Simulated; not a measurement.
# CsAl2: one candidate structure, part 3 of 3

Aim: relax CsAl2 from this start, cubic Laves (C15) type (Fd-3m, No. 227), and see where it ends.

DFT PBE, scalar-relativistic, plane waves, PAW. The steps go on from the part before.

## (7) Rattled and relaxed without symmetry (candidate A)

Atoms are moved at random (σ = 0.05 Å a coordinate) and the cell is strained at random by about 1.5 %.

The input, input.yaml:

```yaml
crystal:
  lattice:
    - [-0.0177684043, 4.4609981036, 4.4268522795]
    - [4.3537360386, -0.0147272125, 4.4238110877]
    - [4.3517437646, 4.4559646378, -0.0127349385]
  atoms:
    - { symbol: Cs, position: [0.5037389083, 0.5124281696, 0.4925484522] }
    - { symbol: Cs, position: [0.7573349375, 0.7377185868, 0.7673341952] }
    - { symbol: Al, position: [0.1115363615, 0.1212957458, 0.1228592437] }
    - { symbol: Al, position: [0.6216288554, 0.1360939327, 0.135067067] }
    - { symbol: Al, position: [0.126175502, 0.1205153941, 0.6190949453] }
    - { symbol: Al, position: [0.1295854354, 0.6219481709, 0.1130960966] }
basis:
  ecutwfc: 420
kpoints:
  mp_grid: { grid: [6, 6, 6] }
hamiltonian:
  xc: pbe
scf:
  occupations: { method: gaussian, width: 0.1 }
output:
  forces: true
  stress: true
  eigenvalues: true
relax:
  adjacent_minimum: "off"
  f_tol: 0.015
  max_steps: 120
  cell: { stress_tol: 0.15 }
```

On the command line:

```sh
$ dft run input.yaml --threads 1 --pin off --max-ram 2560MiB --backend cpu --events-out ev --progress --plain --runs-dir out
```

Standard output:

```text
Warning: RAYON_NUM_THREADS=1 ignored (pool sized by the plan → 1); use --threads N
Engine: dft, aarch64-unknown-linux-gnu
Pseudopotentials: kind: paw
Pseudopotential: Cs, paw, valence charge 9, recommended cutoff 420 eV (normal), Cs.paw
Pseudopotential: Al, paw, valence charge 3, recommended cutoff 420 eV (normal), Al.paw
Functional definition: PBE
  parameter kappa = 0.804
  parameter beta = 0.06672455060314922
  exchange = pbe_x(kappa = kappa, mu = beta*pi^2/3)
  correlation = pbe_c(beta = beta)
Crystal: 6 atoms, lattice volume = 172.643 Å³
Basis set: ecut = 420 eV, 3403 PW (Γ), exchange–correlation on 90×90×90 points (8 copies of the dense FFT grid, shifted against one another)
Bands: 21, of which v1, the nominal top of the filled ones, is band 15 counted from 1 (14 counted from 0)
Symmetry: 1 space group operations
Space group: P1 (ITA 1), of the structure as read, at distance tolerance 5.6e-5 Å
k-points: 112 of 216 (time reversal used)
Non-local potential: Cs, projectors of the file, l = 0: 3, l = 1: 2, l = 2: 2, l = 3: 2
Non-local potential: Al, projectors of the file, l = 0: 2, l = 1: 2, l = 2: 1
PAW form: soft (Blöchl's): semilocal exchange-correlation on the pseudo side does not see the compensation charge
PAW one-centre angular grid: Cs, 194 points (default); XC on 64 Gauss nodes
PAW one-centre angular grid: Al, 110 points (default); XC on 64 Gauss nodes
Initial density: superposition of atomic densities (neutral atoms: chi_scale 0, normalization atom), corrected by the library's trained network
Initial wavefunctions: pseudopotential atomic-orbital guess
Functional: x = pbe(κ = 0.804, μ = 0.2195149727645171), c = pbe(β = 0.06672455060314922)
SCF iter   1: F=—  HF=-13489.153778 eV  |F-HF|=—  |Δ(HF+E_count)|=         —  Δρ=1.28e-3  dr2=8.57e-3  ethr=1.77e-3  ⟨swp⟩=10.2  Hψ=16009  notcnv=0
preconditioner: auto → Kerker (q_TF=auto, 2.038 Å⁻¹)  [metal: Δε(μ)=0.005 eV  Ē_g=7.566 eV  σ=0.100 eV  W_gap=0.03  n_scr=26 (ndim 8)  ℏωp=14.4 eV  f_vac=0.000  D(μ)=2.12/eV (n_scr^D=14)]
SCF iter   2: F=—  HF=-13489.152691 eV  |F-HF|=—  |Δ(HF+E_count)|=   1.09e-3  Δρ=8.70e-4  dr2=4.62e-3  ethr=2.86e-5  ⟨swp⟩=2.0  Hψ=4123  notcnv=0
SCF iter   3: F=—  HF=-13489.151244 eV  |F-HF|=—  |Δ(HF+E_count)|=   1.45e-3  Δρ=1.84e-4  dr2=1.14e-4  ethr=1.54e-5  ⟨swp⟩=2.0  Hψ=3052  notcnv=0
SCF iter   4: F=—  HF=-13489.151228 eV  |F-HF|=—  |Δ(HF+E_count)|=   1.60e-5  Δρ=8.00e-5  dr2=1.39e-5  ethr=3.81e-7  ⟨swp⟩=2.3  Hψ=3815  notcnv=0
SCF iter   5: F=—  HF=-13489.151252 eV  |F-HF|=—  |Δ(HF+E_count)|=   2.38e-5  Δρ=1.46e-5  dr2=5.17e-7  ethr=4.63e-8  ⟨swp⟩=2.6  Hψ=3855  notcnv=0
SCF iter   6: F=-13489.151252 eV  HF=-13489.151252 eV  |F-HF|=1.17e-9  |Δ(HF+E_count)|=   2.14e-7  Δρ=2.64e-6  dr2=2.02e-8  ethr=3.33e-10  ⟨swp⟩=9.0  Hψ=11738  notcnv=0
SCF 1 converged in 6 iterations: F = -13489.151252 eV  dr2 = 2.02e-8
relax step   1: F+E_penalty+E_count = -13489.15125215 eV  Δ(F+E_penalty+E_count) = +0.000e0 eV  max|allowed force component| = 4.531e-1 eV/Å  Δτ_max = 0.0000 Å  P = +0.652 GPa  Ω = 172.643 Å³  (6 SCF iters, dr2 threshold 1.00e-7 eV, accepted)
Crystal: 6 atoms, lattice volume = 175.361 Å³
Basis set: ecut = 420 eV, 3459 PW (Γ), exchange–correlation on 90×90×90 points (8 copies of the dense FFT grid, shifted against one another)
Initial density: handed on by an earlier stage of this run
Initial wavefunctions: those handed on with the density
iter 1 solved again at ethr=5.86e-5 eV; its pass at ethr=3.10e-3 eV (dr2=1.76e-2 eV) is discarded
SCF iter   1: F=—  HF=-13489.217966 eV  |F-HF|=—  |Δ(HF+E_count)|=         —  Δρ=1.80e-3  dr2=1.76e-2  ethr=5.86e-5  ⟨swp⟩=1.0  Hψ=15989  notcnv=0
preconditioner: auto → Kerker (q_TF=auto, 2.033 Å⁻¹)  [metal: Δε(μ)=0.013 eV  Ē_g=7.523 eV  σ=0.100 eV  W_gap=0.07  n_scr=26 (ndim 8)  ℏωp=14.3 eV  f_vac=0.000  D(μ)=2.15/eV (n_scr^D=14)]
SCF iter   2: F=—  HF=-13489.214993 eV  |F-HF|=—  |Δ(HF+E_count)|=   2.97e-3  Δρ=1.10e-3  dr2=7.15e-3  ethr=5.86e-5  ⟨swp⟩=1.0  Hψ=2352  notcnv=0
SCF iter   3: F=—  HF=-13489.213027 eV  |F-HF|=—  |Δ(HF+E_count)|=   1.97e-3  Δρ=2.01e-4  dr2=1.14e-4  ethr=2.38e-5  ⟨swp⟩=3.0  Hψ=3851  notcnv=0
SCF iter   4: F=—  HF=-13489.213069 eV  |F-HF|=—  |Δ(HF+E_count)|=   4.21e-5  Δρ=6.37e-5  dr2=1.22e-5  ethr=3.81e-7  ⟨swp⟩=2.7  Hψ=4039  notcnv=0
SCF iter   5: F=-13489.213072 eV  HF=-13489.213072 eV  |F-HF|=1.20e-7  |Δ(HF+E_count)|=   2.62e-6  Δρ=1.61e-5  dr2=5.89e-7  ethr=2.00e-9  ⟨swp⟩=5.8  Hψ=14082  notcnv=0
SCF 2 converged in 5 iterations: F = -13489.213072 eV  dr2 = 5.89e-7
relax step   2: F+E_penalty+E_count = -13489.21307193 eV  Δ(F+E_penalty+E_count) = -6.182e-2 eV  max|allowed force component| = 7.998e-2 eV/Å  Δτ_max = 0.1258 Å  P = +0.097 GPa  Ω = 175.361 Å³  energy of the carried Pulay correction = -2.934e-4 eV  (5 SCF iters, dr2 threshold 6.00e-7 eV, accepted)
Crystal: 6 atoms, lattice volume = 176.146 Å³
Basis set: ecut = 420 eV, 3479 PW (Γ), exchange–correlation on 90×90×90 points (8 copies of the dense FFT grid, shifted against one another)
iter 1 solved again at ethr=1.20e-5 eV; its pass at ethr=3.10e-3 eV (dr2=3.59e-3 eV) is discarded
SCF iter   1: F=—  HF=-13489.221022 eV  |F-HF|=—  |Δ(HF+E_count)|=         —  Δρ=9.09e-4  dr2=3.77e-3  ethr=1.20e-5  ⟨swp⟩=1.8  Hψ=15484  notcnv=0
preconditioner: auto → Kerker (q_TF=auto, 2.031 Å⁻¹)  [metal: Δε(μ)=0.037 eV  Ē_g=7.515 eV  σ=0.100 eV  W_gap=0.20  n_scr=26 (ndim 8)  ℏωp=14.3 eV  f_vac=0.000  D(μ)=2.16/eV (n_scr^D=14)]
SCF iter   2: F=—  HF=-13489.220522 eV  |F-HF|=—  |Δ(HF+E_count)|=   5.01e-4  Δρ=5.80e-4  dr2=1.51e-3  ethr=1.20e-5  ⟨swp⟩=1.0  Hψ=2352  notcnv=0
SCF iter   3: F=—  HF=-13489.220217 eV  |F-HF|=—  |Δ(HF+E_count)|=   3.05e-4  Δρ=8.03e-5  dr2=1.80e-5  ethr=5.04e-6  ⟨swp⟩=2.1  Hψ=3008  notcnv=0
SCF iter   4: F=—  HF=-13489.220247 eV  |F-HF|=—  |Δ(HF+E_count)|=   2.96e-5  Δρ=2.14e-5  dr2=1.07e-6  ethr=6.00e-8  ⟨swp⟩=2.4  Hψ=3877  notcnv=0
SCF iter   5: F=-13489.220247 eV  HF=-13489.220247 eV  |F-HF|=3.87e-9  |Δ(HF+E_count)|=   3.14e-7  Δρ=4.12e-6  dr2=5.69e-8  ethr=1.33e-9  ⟨swp⟩=6.7  Hψ=12272  notcnv=0
SCF 3 converged in 5 iterations: F = -13489.220247 eV  dr2 = 5.69e-8
relax step   3: F+E_penalty+E_count = -13489.22024718 eV  Δ(F+E_penalty+E_count) = -7.175e-3 eV  max|allowed force component| = 9.134e-3 eV/Å  Δτ_max = 0.0547 Å  P = +0.001 GPa  Ω = 176.146 Å³  energy of the carried Pulay correction = -3.773e-4 eV  (5 SCF iters, dr2 threshold 4.00e-7 eV, accepted)
Initial wavefunctions: pseudopotential atomic-orbital guess (no wavefunctions were taken with the density)
iter 1 solved again at ethr=5.42e-7 eV; its pass at ethr=3.10e-3 eV (dr2=1.63e-4 eV) is discarded
SCF iter   1: F=—  HF=-13489.220675 eV  |F-HF|=—  |Δ(HF+E_count)|=         —  Δρ=1.21e-5  dr2=8.00e-8  ethr=5.42e-7  ⟨swp⟩=3.2  Hψ=21566  notcnv=0
eigensolver tolerance schedule: the retry pair's looser diagonalisation over-reported the residual by 2032.43 of it (diagonalisation noise at 0.55 of the residual, at the tolerance the schedule requests for it); recorded, not acted on — ethr = c·dr2/N_el stays at c = 1.0e-1
preconditioner: auto → Kerker (q_TF=auto, 2.031 Å⁻¹)  [metal: Δε(μ)=0.039 eV  Ē_g=7.514 eV  σ=0.100 eV  W_gap=0.21  n_scr=26 (ndim 8)  ℏωp=14.3 eV  f_vac=0.000  D(μ)=2.16/eV (n_scr^D=14)]
SCF iter   2: F=—  HF=-13489.220702 eV  |F-HF|=—  |Δ(HF+E_count)|=   2.62e-5  Δρ=6.65e-6  dr2=3.57e-8  ethr=2.67e-10  ⟨swp⟩=2.5  Hψ=4214  notcnv=0
SCF iter   3: F=—  HF=-13489.220702 eV  |F-HF|=—  |Δ(HF+E_count)|=   2.22e-7  Δρ=9.83e-7  dr2=2.22e-9  ethr=1.19e-10  ⟨swp⟩=2.0  Hψ=3800  notcnv=0
SCF iter   4: F=-13489.220702 eV  HF=-13489.220702 eV  |F-HF|=2.60e-10  |Δ(HF+E_count)|=   2.79e-9  Δρ=2.82e-7  dr2=1.14e-10  ethr=1.80e-12  ⟨swp⟩=6.3  Hψ=10449  notcnv=0
SCF 4 converged in 4 iterations: F = -13489.220702 eV  dr2 = 1.14e-10
relax step   4: F+E_penalty+E_count = -13489.22070175 eV  Δ(F+E_penalty+E_count) = -4.546e-4 eV  max|allowed force component| = 9.248e-3 eV/Å  Δτ_max = 0.0000 Å  P = +0.005 GPa  Ω = 176.146 Å³  stress off target by 5.81e-2 GPa  SCF on the basis re-selected at this cell (its energy is not comparable with the rows above)  (4 SCF iters)
basis re-selected at this cell: Δ(F+E_penalty+E_count) = -4.546e-4 eV, ΔP = +0.004 GPa vs the last step (what re-selecting the basis moved, of the pressure what is left beyond the Pulay correction that the steps carried, after the strain that the cell walked since its last selection, with what the two solves' SCF thresholds leave and, on support functions, any second-order correction that the steps lacked; it is no measure of the basis error at this ecutwfc). This SCF's stress stands 5.81e-2 GPa from its target on what of the cell is left free (relax.cell.stress_tol is 1.50e-1 GPa) and its largest allowed force component is 9.25e-3 eV/Å (relax.f_tol is 1.50e-2 eV/Å): within both
SCF converged after 4 iterations
Free energy (F): -13489.220702 eV
Harris-Foulkes:  -13489.220702 eV  (|F-HF|=2.60e-10)
Internal energy: -13489.209911 eV  (E = F + TS)
E sigma→0 (E₀):  -13489.215307 eV
Entropy (-TS):   -0.010790 eV (-1.798 meV/atom)
Fermi energy:    6.126295 eV
--- Per-component energies (eV) ---
  E_band       = -49.564243
  E_kinetic    = 366.516509
  E_local      = -443.896463  (includes V_loc(G=0)·N_el)
  E_nonlocal   = 103.633816
  E_hartree    = 170.888390
  E_xc         = -502.362313
  E_vxc        = -362.068986  (∫ρ·V_xc dr)
  E_paw        = -12002.120002  (= ΣΔE_a)
  E_vpaw       = -55.525867  (= ΣTr[D̂ρ^β])
  E_aug_tail   = -0.000010  (compensation charges beyond the density's cutoff)
  E_ewald      = -1181.869838
  E_smearing   = -0.010790  (= −TS)
  E_closure    = 0.000000  (closes the sum)
  Σ components = -13489.220702   (vs F -13489.220702, Δ=0.00e0)
--- Forces (eV/Å), atoms counted from 1 ---
  atom   1  Cs     0.00053411     0.00059274     0.00066677
  atom   2  Cs    -0.00074323     0.00028312    -0.00195518
  atom   3  Al    -0.00924843    -0.00554135    -0.00168594
  atom   4  Al    -0.00007479     0.00203304     0.00152424
  atom   5  Al     0.00453993     0.00062612     0.00139178
  atom   6  Al     0.00499174     0.00200636     0.00005818
  max |Σ_I F_I| component: 6.70e-7 eV/Å
--- Stress (GPa, compression-positive) ---
        0.014098      -0.043934      -0.013127
       -0.043934      -0.010262      -0.029276
       -0.013127      -0.029276       0.009981
  P = ⅓ Tr σ = 0.0046 GPa (0.046 kbar)
--- Band table (eV; the first three rows and the last of 112) ---
  k-point 0: bands = ["-15.9112", "-15.6103", "-3.1331", "-3.1293", "-3.1222", "-2.5632", "-2.5557", "-2.5521", "-0.9720", "3.2961", "3.5283", "3.5328", "3.7088", "5.3712", "5.3885", "5.4330", "5.4403", "5.4475", "9.0941", "11.2854", "11.2930"]
  k-point 1: bands = ["-15.8965", "-15.6254", "-3.2113", "-3.1747", "-3.1657", "-2.5906", "-2.5148", "-2.5083", "-0.6743", "2.4383", "3.3619", "3.3925", "4.4255", "5.4946", "5.5034", "5.5124", "5.8357", "5.8637", "9.6088", "10.3335", "10.3629"]
  k-point 2: bands = ["-15.8606", "-15.6620", "-3.4148", "-3.2443", "-3.2356", "-2.5124", "-2.4406", "-2.4340", "-0.0917", "1.5580", "3.1461", "3.1685", "4.4273", "5.6615", "5.6746", "6.7327", "6.8236", "6.9492", "9.0486", "9.0874", "9.1859"]
  k-point 111: bands = ["-15.8380", "-15.6849", "-3.5103", "-3.2729", "-3.2689", "-2.4481", "-2.4071", "-2.4031", "0.3514", "1.0168", "3.0770", "3.0809", "4.4179", "5.7509", "5.7568", "7.6431", "7.6468", "8.3071", "8.3147", "8.4126", "8.5611"]
--- Relaxed structure (3 steps of the walk, 3 accepted, 1 SCFs on fresh bases) ---
  F+E_penalty+E_count = -13489.22070175 eV   max|allowed force component| = 9.248e-3 eV/Å   (the final SCF, on the basis selected at the relaxed cell)
  cell:  # Å, volume = 176.1461 Å³
    - [0.0066105642836452785, 4.457672240348861, 4.454928584804]
    - [4.443896851424121, 0.008749008330042527, 4.452560066577826]
    - [4.4476463199124225, 4.458980407964809, 0.005147798680854224]
  atoms:
    - { symbol: Cs, position: [0.5000753154152126, 0.5023278580661028, 0.5022905654540478] }
    - { symbol: Cs, position: [0.7502608018275551, 0.7526710962169066, 0.7523124922315985] }
    - { symbol: Al, position: [0.11540797919135697, 0.11913920530544762, 0.1192162851622752] }
    - { symbol: Al, position: [0.6242184864216946, 0.1289838524404148, 0.12871474796726595] }
    - { symbol: Al, position: [0.12986765617742618, 0.13257603950315733, 0.6149052557043584] }
    - { symbol: Al, position: [0.13016976106675518, 0.614301948367971, 0.1325606534804541] }
```

It took 2.8 min on 1 thread of Arm Neoverse V1, shared host; peak memory 0.65 GiB.

Relaxation path:

| step | energy from step 1 (eV/cell) | largest force component (eV/Å) | pressure (GPa) | volume (Å³) |
| --- | --- | --- | --- | --- |
| 1 | 0.0000 | 0.4531 | 0.65 | 172.64 |
| 2 | -0.0618 | 0.0800 | 0.10 | 175.36 |
| 3 | -0.0690 | 0.0091 | 0.00 | 176.15 |
| 4 | -0.0695 | 0.0092 | 0.00 | 176.15 |

Step 1 is the start. Step 4 repeats the geometry before it on a plane-wave basis chosen anew for that cell, so its energy need not be comparable with the rows above.

|  | before | after | change |
| --- | --- | --- | --- |
| a (Å) | 6.285 | 6.302 | +0.3 % |
| b (Å) | 6.207 | 6.291 | +1.4 % |
| c (Å) | 6.228 | 6.298 | +1.1 % |
| α (°) | 60.86 | 59.97 | -1.5 % |
| β (°) | 59.71 | 59.86 | +0.3 % |
| γ (°) | 60.11 | 59.86 | -0.4 % |
| volume (Å³/atom) | 28.77 | 29.36 | +2.0 % |
| shortest distance (Å) | 2.997 | 3.033 | +1.2 % |
| space group (0.01 Å) | P1 | Cm | changed |

Against the unmoved cell on the same mesh the energy changed by -0.1 meV/atom and the volume by -0.0 %; the space group found is R3m at a tolerance of 0.1 Å. 

## (8) Ranking

The summary covers parts 1 to 3.

Formation energies count from the elements, computed with the same settings in runs not shown here.

Rows marked E are candidates relaxed earlier by the same steps.

```
candidate                                         start  space group at the end  atoms  volume (Å³/atom)  energy above the lowest (meV/atom)  gap on the mesh (eV)  formation energy (eV/atom)
       E1                MgGa2 type (P6_3/mmc, No. 194)                  P6/mmm      3             37.74                                 0.0                  0.00                      +0.267
       E2  tetragonal zirconia type (P4_2/nmc, No. 137)                  I4/mmm      3             34.59                                81.6                  0.00                      +0.348
        A       cubic Laves (C15) type (Fd-3m, No. 227)                   Fd-3m      6             29.37                               129.3                  0.00                      +0.396
```

What this shows: E1 (P6/mmm) is lowest, 82 meV/atom under E2. Other structures, not tried here, may lie lower. The lowest formation energy here, +0.27 eV/atom, is positive, so the elements lie lower than the structures tried; another structure of the compound can lie lower.
